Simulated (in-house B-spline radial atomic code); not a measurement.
# Ds⁺: excited configurations

Wanted: excitation energies of Ds⁺ as differences of total energies (ΔSCF).

Method: scalar-relativistic (spin-free one-electron X2C) PBEsol, spin-polarised, spherical fractional occupations, Fermi nucleus, basis-set limit. Code: in-house B-spline radial atomic code version 1.

### Step 1. Starting point

```
element       : darmstadtium (Z = 110)
charge        : +1
electrons     : 109
configuration : [Rn] 5f14 6d7 7s2
Hamiltonian   : scalar-relativistic (X2C)
nucleus       : Fermi, rms radius 6.052 fm
```

The outer shells:

[Rn] 5f14 6d7 7s2
```
[Rn] core
5f [↑↓][↑↓][↑↓][↑↓][↑↓][↑↓][↑↓]
6d [↑↓][↑↓][↑ ][↑ ][↑ ]
7s [↑↓]
```

Where spins are not typed, each open shell is filled with up spins first.

The configuration is taken from the isoelectronic series, and need not be the lowest at this charge.

Input settings:

```ini
Z = 110
electrons = 109.0
configuration = [Rn] 5f14 6d7 7s2
hamiltonian = x2c
method = pbesol
spin_polarised = True
nucleus = fermi
rms_radius = 6.0522139476378785
mass_number = 282
atomic_mass = 282.166174
speed_of_light = 137.035999084
```

The reference is known from an earlier run: -44765.878873 hartree in all. Up to eight levels, counted from the top:

| orbital | occupation | energy (eV) | <r> (bohr) |
| --- | --- | --- | --- |
| 5f up | 7 | -67.603 | 0.7541 |
| 5f down | 7 | -67.251 | 0.7516 |
| 6p up | 3 | -66.498 | 1.215 |
| 6p down | 3 | -65.142 | 1.210 |
| 7s up | 1 | -17.625 | 2.428 |
| 6d up | 5 | -17.073 | 1.797 |
| 7s down | 1 | -16.335 | 2.481 |
| 6d down | 2 | -15.377 | 1.820 |

### Step 2. Configuration 1s2 2s2 2p6 3s2 3p6 3d10 4s2 4p6 4d10 4f14 5s2 5p6 5d10 5f14 6s2 6p6 6d3,5 7s1,0

In configurations, two counts after a shell (as in p1,2) give the electrons with spin up and with spin down.

The settings differ from step 1 so:

```diff
@@ -2,3 +2,3 @@
 electrons = 109.0
-configuration = [Rn] 5f14 6d7 7s2
+configuration = 1s2 2s2 2p6 3s2 3p6 3d10 4s2 4p6 4d10 4f14 5s2 5p6 5d10 5f14 6s2 6p6 6d3,5 7s1,0
 hamiltonian = x2c
```

Main fields of the result record, rounded:

```text
{
  "status": "converged",
  "scf [iteration, energy, orbital gradient]": [
    [1, -44759.3987069, 2.99],
    [2, -44764.85666, 0.387],
    [3, -44765.7528951, 0.117],
    [4, -44765.8025942, 0.05],
    [5, -44765.8055735, 0.0129],
    [6, -44765.8060605, 0.00634],
    [7, -44765.8072353, 0.00144],
    [8, -44765.8073132, 0.000151],
    [9, -44765.8073142, 1.59e-05],
    [10, -44765.8073142, 3.33e-07]
  ],
  "energy [hartree]": {"total": -44765.8073142, "kinetic": 62644.7068513, "nuclear": -122872.810224, "coulomb": 16143.3011102, "xc": -681.005051737},
  "orbitals [hartree, bohr; first row names the columns]": [
    ["name", "occ", "eps", "<r>"],
    ["1s up", 1.0, -6678.3532, 0.009112],
    ["1s down", 1.0, -6678.3519, 0.009112],
    ["2s up", 1.0, -1346.1445, 0.041387],
    ["2s down", 1.0, -1346.1465, 0.041387],
    ["2p up", 3.0, -1041.9805, 0.041352],
    ["2p down", 3.0, -1041.9824, 0.041352],
    ["3s up", 1.0, -359.0339, 0.11022],
    ["3s down", 1.0, -359.03455, 0.11022],
    ["3p up", 3.0, -277.41585, 0.11832],
    ["3p down", 3.0, -277.41655, 0.11832],
    ["3d up", 5.0, -219.1762, 0.11058],
    ["3d down", 5.0, -219.17765, 0.11058],
    ["4s up", 1.0, -101.49537, 0.23688],
    ["4s down", 1.0, -101.4969, 0.23688],
    ["4p up", 3.0, -74.903039, 0.26236],
    ["4p down", 3.0, -74.904356, 0.26236],
    ["4d up", 5.0, -53.089335, 0.27341],
    ["4d down", 5.0, -53.090931, 0.27341],
    ["4f up", 7.0, -33.561075, 0.26048],
    ["4f down", 7.0, -33.562599, 0.26049],
    ["5s up", 1.0, -25.890892, 0.47061],
    ["5s down", 1.0, -25.894748, 0.4706],
    ["5p up", 3.0, -17.023975, 0.53816],
    ["5p down", 3.0, -17.027261, 0.53814],
    ["5d up", 5.0, -9.2461053, 0.61463],
    ["5d down", 5.0, -9.2490855, 0.61473],
    ["5f up", 7.0, -2.4044716, 0.75266],
    ["5f down", 7.0, -2.4113051, 0.7541],
    ["6s up", 1.0, -4.6710369, 0.97658],
    ["6s down", 1.0, -4.6872509, 0.9784],
    ["6p up", 3.0, -2.3427325, 1.2158],
    ["6p down", 3.0, -2.3710887, 1.2172],
    ["6d up", 3.0, -0.54277328, 1.8556],
    ["6d down", 5.0, -0.5671925, 1.8244],
    ["7s up", 1.0, -0.59740232, 2.5017]
  ],
  "sum_r [bohr^k]": {"-1": 1210.408, "1": 58.12316, "2": 69.30953},
  "energy_minus_base [hartree]": 0.0715584591
}
```

It took 0.28 s on 1 thread, shared host.

energy_minus_base is the energy less that of the reference run.

### Step 3. Run with 1s2 2s2 2p6 3s2 3p6 3d10 4s2 4p6 4d10 4f14 5s2 5p6 5d10 5f14 6s2 6p6 6d5,1 7s2 8s0,1

Input settings:

```ini
Z = 110
electrons = 109.0
configuration = 1s2 2s2 2p6 3s2 3p6 3d10 4s2 4p6 4d10 4f14 5s2 5p6 5d10 5f14 6s2 6p6 6d5,1 7s2 8s0,1
hamiltonian = x2c
method = pbesol
spin_polarised = True
nucleus = fermi
rms_radius = 6.0522139476378785
mass_number = 282
atomic_mass = 282.166174
speed_of_light = 137.035999084
```

Main fields:

```text
{
  "status": "converged",
  "scf [iteration, energy, orbital gradient]": [
    [1, -44758.7344864, 2.99],
    [2, -44764.5674665, 0.376],
    [3, -44765.3454357, 0.118],
    [4, -44765.3944035, 0.0497],
    [5, -44765.3985267, 0.0115],
    [6, -44765.3991548, 0.003],
    [7, -44765.3992564, 0.000874],
    [8, -44765.3992773, 0.000102],
    [9, -44765.3992777, 2.64e-05],
    [10, -44765.3992777, 5.15e-06],
    [11, -44765.3992777, 5.42e-07]
  ],
  "energy [hartree]": {"total": -44765.3992777, "kinetic": 62645.950485, "nuclear": -122839.338841, "coulomb": 16108.6355198, "xc": -680.646441551},
  "orbitals [hartree, bohr; first row names the columns]": [
    ["name", "occ", "eps", "<r>"],
    ["1s up", 1.0, -6678.6707, 0.009112],
    ["1s down", 1.0, -6678.671, 0.009112],
    ["2s up", 1.0, -1346.4766, 0.041387],
    ["2s down", 1.0, -1346.4713, 0.041387],
    ["2p up", 3.0, -1042.3127, 0.041352],
    ["2p down", 3.0, -1042.3079, 0.041352],
    ["3s up", 1.0, -359.36224, 0.11022],
    ["3s down", 1.0, -359.36008, 0.11022],
    ["3p up", 3.0, -277.74415, 0.11832],
    ["3p down", 3.0, -277.74194, 0.11832],
    ["3d up", 5.0, -219.50643, 0.11058],
    ["3d down", 5.0, -219.50262, 0.11058],
    ["4s up", 1.0, -101.82403, 0.23688],
    ["4s down", 1.0, -101.81972, 0.23688],
    ["4p up", 3.0, -75.231313, 0.26236],
    ["4p down", 3.0, -75.227367, 0.26235],
    ["4d up", 5.0, -53.418207, 0.27341],
    ["4d down", 5.0, -53.413561, 0.2734],
    ["4f up", 7.0, -33.889642, 0.26049],
    ["4f down", 7.0, -33.885223, 0.26048],
    ["5s up", 1.0, -26.222403, 0.47059],
    ["5s down", 1.0, -26.212468, 0.47061],
    ["5p up", 3.0, -17.354562, 0.53814],
    ["5p down", 3.0, -17.345644, 0.53817],
    ["5d up", 5.0, -9.5768086, 0.61481],
    ["5d down", 5.0, -9.5678245, 0.61454],
    ["5f up", 7.0, -2.7401878, 0.75388],
    ["5f down", 7.0, -2.7217992, 0.75035],
    ["6s up", 1.0, -5.0193364, 0.97782],
    ["6s down", 1.0, -4.9793297, 0.97341],
    ["6p up", 3.0, -2.6968704, 1.211],
    ["6p down", 3.0, -2.6257889, 1.2038],
    ["6d up", 5.0, -0.84827142, 1.7274],
    ["6d down", 1.0, -0.75937976, 1.75],
    ["7s up", 1.0, -0.81985528, 2.3178],
    ["7s down", 1.0, -0.75267911, 2.3804],
    ["8s down", 1.0, -0.21953594, 5.7901]
  ],
  "sum_r [bohr^k]": {"-1": 1210.11, "1": 61.73146, "2": 100.5752},
  "energy_minus_base [hartree]": 0.479595019
}
```

Wall time 0.3 s (1 thread, shared host).

### Step 4. Run with 1s2 2s2 2p6 3s2 3p6 3d10 4s2 4p6 4d10 4f14 5s2 5p6 5d10 5f14 6s2 6p6 6d4,2 7s2 7f0,1

Input settings:

```ini
Z = 110
electrons = 109.0
configuration = 1s2 2s2 2p6 3s2 3p6 3d10 4s2 4p6 4d10 4f14 5s2 5p6 5d10 5f14 6s2 6p6 6d4,2 7s2 7f0,1
hamiltonian = x2c
method = pbesol
spin_polarised = True
nucleus = fermi
rms_radius = 6.0522139476378785
mass_number = 282
atomic_mass = 282.166174
speed_of_light = 137.035999084
```

Main fields:

```text
{
  "status": "converged",
  "scf [iteration, energy, orbital gradient]": [
    [1, -44758.4617454, 2.99],
    [2, -44764.3346148, 0.377],
    [3, -44765.098618, 0.118],
    [4, -44765.147021, 0.0497],
    [5, -44765.1517544, 0.0116],
    [6, -44765.1522588, 0.00299],
    [7, -44765.1523495, 0.000896],
    [8, -44765.1523756, 8.26e-05],
    [9, -44765.1523767, 4.4e-05],
    [10, -44765.1523764, 2.29e-05],
    [11, -44765.1523765, 2.96e-06],
    [12, -44765.1523765, 5.06e-07]
  ],
  "energy [hartree]": {"total": -44765.1523765, "kinetic": 62645.5659439, "nuclear": -122828.461936, "coulomb": 16098.2560982, "xc": -680.512483033},
  "orbitals [hartree, bohr; first row names the columns]": [
    ["name", "occ", "eps", "<r>"],
    ["1s up", 1.0, -6678.7686, 0.009112],
    ["1s down", 1.0, -6678.7686, 0.009112],
    ["2s up", 1.0, -1346.5723, 0.041387],
    ["2s down", 1.0, -1346.5696, 0.041387],
    ["2p up", 3.0, -1042.4084, 0.041352],
    ["2p down", 3.0, -1042.406, 0.041352],
    ["3s up", 1.0, -359.45833, 0.11022],
    ["3s down", 1.0, -359.45721, 0.11022],
    ["3p up", 3.0, -277.84021, 0.11832],
    ["3p down", 3.0, -277.83907, 0.11832],
    ["3d up", 5.0, -219.60208, 0.11058],
    ["3d down", 5.0, -219.60014, 0.11058],
    ["4s up", 1.0, -101.91942, 0.23688],
    ["4s down", 1.0, -101.91721, 0.23688],
    ["4p up", 3.0, -75.32676, 0.26236],
    ["4p down", 3.0, -75.324726, 0.26235],
    ["4d up", 5.0, -53.513458, 0.27341],
    ["4d down", 5.0, -53.511068, 0.27341],
    ["4f up", 7.0, -33.984948, 0.26048],
    ["4f down", 7.0, -33.982678, 0.26048],
    ["5s up", 1.0, -26.316028, 0.47059],
    ["5s down", 1.0, -26.310969, 0.4706],
    ["5p up", 3.0, -17.448317, 0.53814],
    ["5p down", 3.0, -17.443764, 0.53815],
    ["5d up", 5.0, -9.6704051, 0.61473],
    ["5d down", 5.0, -9.6657946, 0.6146],
    ["5f up", 7.0, -2.8312684, 0.75296],
    ["5f down", 7.0, -2.8219233, 0.7512],
    ["6s up", 1.0, -5.1048529, 0.97673],
    ["6s down", 1.0, -5.0846491, 0.97452],
    ["6p up", 3.0, -2.7747468, 1.2091],
    ["6p down", 3.0, -2.7390085, 1.2055],
    ["6d up", 4.0, -0.92026373, 1.7275],
    ["6d down", 2.0, -0.87617602, 1.7403],
    ["7s up", 1.0, -0.89352326, 2.3182],
    ["7s down", 1.0, -0.86178505, 2.3515],
    ["7f down", 1.0, -0.070044904, 13.489]
  ],
  "sum_r [bohr^k]": {"-1": 1210.011, "1": 69.4038, "2": 275.0372},
  "energy_minus_base [hartree]": 0.726496233
}
```

It took 0.32 s on 1 thread, shared host.

### Step 5. Configuration 1s2 2s2 2p6 3s2 3p6 3d10 4s2 4p6 4d10 4f14 5s2 5p6 5d10 5f14 6s2 6p6 6d3,3 6f0,1 7s2

Input settings:

```ini
Z = 110
electrons = 109.0
configuration = 1s2 2s2 2p6 3s2 3p6 3d10 4s2 4p6 4d10 4f14 5s2 5p6 5d10 5f14 6s2 6p6 6d3,3 6f0,1 7s2
hamiltonian = x2c
method = pbesol
spin_polarised = True
nucleus = fermi
rms_radius = 6.0522139476378785
mass_number = 282
atomic_mass = 282.166174
speed_of_light = 137.035999084
```

Main fields:

```text
{
  "status": "converged",
  "scf [iteration, energy, orbital gradient]": [
    [1, -44758.4901864, 2.99],
    [2, -44764.2767138, 0.377],
    [3, -44765.1214107, 0.118],
    [4, -44765.1677129, 0.0496],
    [5, -44765.1717778, 0.0113],
    [6, -44765.1723285, 0.00288],
    [7, -44765.172422, 0.000886],
    [8, -44765.1724419, 0.000106],
    [9, -44765.1724423, 8.74e-06],
    [10, -44765.1724423, 1.18e-06],
    [11, -44765.1724423, 8.74e-08]
  ],
  "energy [hartree]": {"total": -44765.1724423, "kinetic": 62645.5851073, "nuclear": -122833.157246, "coulomb": 16102.9048972, "xc": -680.505200658},
  "orbitals [hartree, bohr; first row names the columns]": [
    ["name", "occ", "eps", "<r>"],
    ["1s up", 1.0, -6678.726, 0.009112],
    ["1s down", 1.0, -6678.726, 0.009112],
    ["2s up", 1.0, -1346.5283, 0.041387],
    ["2s down", 1.0, -1346.5283, 0.041387],
    ["2p up", 3.0, -1042.3646, 0.041352],
    ["2p down", 3.0, -1042.3646, 0.041352],
    ["3s up", 1.0, -359.41512, 0.11022],
    ["3s down", 1.0, -359.41512, 0.11022],
    ["3p up", 3.0, -277.79698, 0.11832],
    ["3p down", 3.0, -277.79698, 0.11832],
    ["3d up", 5.0, -219.55845, 0.11058],
    ["3d down", 5.0, -219.55845, 0.11058],
    ["4s up", 1.0, -101.87563, 0.23688],
    ["4s down", 1.0, -101.87562, 0.23688],
    ["4p up", 3.0, -75.283048, 0.26235],
    ["4p down", 3.0, -75.283043, 0.26235],
    ["4d up", 5.0, -53.469566, 0.27341],
    ["4d down", 5.0, -53.469559, 0.27341],
    ["4f up", 7.0, -33.941119, 0.26048],
    ["4f down", 7.0, -33.941116, 0.26048],
    ["5s up", 1.0, -26.270737, 0.4706],
    ["5s down", 1.0, -26.270736, 0.4706],
    ["5p up", 3.0, -17.40325, 0.53815],
    ["5p down", 3.0, -17.403252, 0.53815],
    ["5d up", 5.0, -9.6252852, 0.61466],
    ["5d down", 5.0, -9.625282, 0.61466],
    ["5f up", 7.0, -2.7837908, 0.75209],
    ["5f down", 7.0, -2.7837719, 0.75209],
    ["6s up", 1.0, -5.0520069, 0.97565],
    ["6s down", 1.0, -5.0519491, 0.97565],
    ["6p up", 3.0, -2.7143459, 1.2073],
    ["6p down", 3.0, -2.7143163, 1.2074],
    ["6d up", 3.0, -0.85537134, 1.732],
    ["6d down", 3.0, -0.85607082, 1.734],
    ["6f down", 1.0, -0.095639163, 7.9024],
    ["7s up", 1.0, -0.83337927, 2.3314],
    ["7s down", 1.0, -0.83567709, 2.335]
  ],
  "sum_r [bohr^k]": {"-1": 1210.053, "1": 63.82225, "2": 134.021},
  "energy_minus_base [hartree]": 0.706430347
}
```

Wall time 0.3 s (1 thread, shared host).

### Step 6. All configurations in order

| net move | configuration | 2|M_S|+1 | energy above the reference (eV) | largest <r> (bohr) |
| --- | --- | --- | --- | --- |
| 7s → 6d, spins typed | 1s2 2s2 2p6 3s2 3p6 3d10 4s2 4p6 4d10 4f14 5s2 5p6 5d10 5f14 6s2 6p6 6d3,5 7s1,0 | 2 | 1.947 | 2.50 |
| 6d → 8s, spins typed | 1s2 2s2 2p6 3s2 3p6 3d10 4s2 4p6 4d10 4f14 5s2 5p6 5d10 5f14 6s2 6p6 6d5,1 7s2 8s0,1 | 4 | 13.050 | 5.79 |
| 6d → 6f, spins typed | 1s2 2s2 2p6 3s2 3p6 3d10 4s2 4p6 4d10 4f14 5s2 5p6 5d10 5f14 6s2 6p6 6d3,3 6f0,1 7s2 | 2 | 19.223 | 7.90 |
| 6d → 7f, spins typed | 1s2 2s2 2p6 3s2 3p6 3d10 4s2 4p6 4d10 4f14 5s2 5p6 5d10 5f14 6s2 6p6 6d4,2 7s2 7f0,1 | 2 | 19.769 | 13.5 |

What this shows: The energies run from 1.947 eV (7s → 6d, spins typed) to 19.769 eV (6d → 7f, spins typed). The reference has 2|M_S|+1 = 4; 3 of the configurations differ from it in spin. These are spherical averages at the typed spins, not spectroscopic levels.
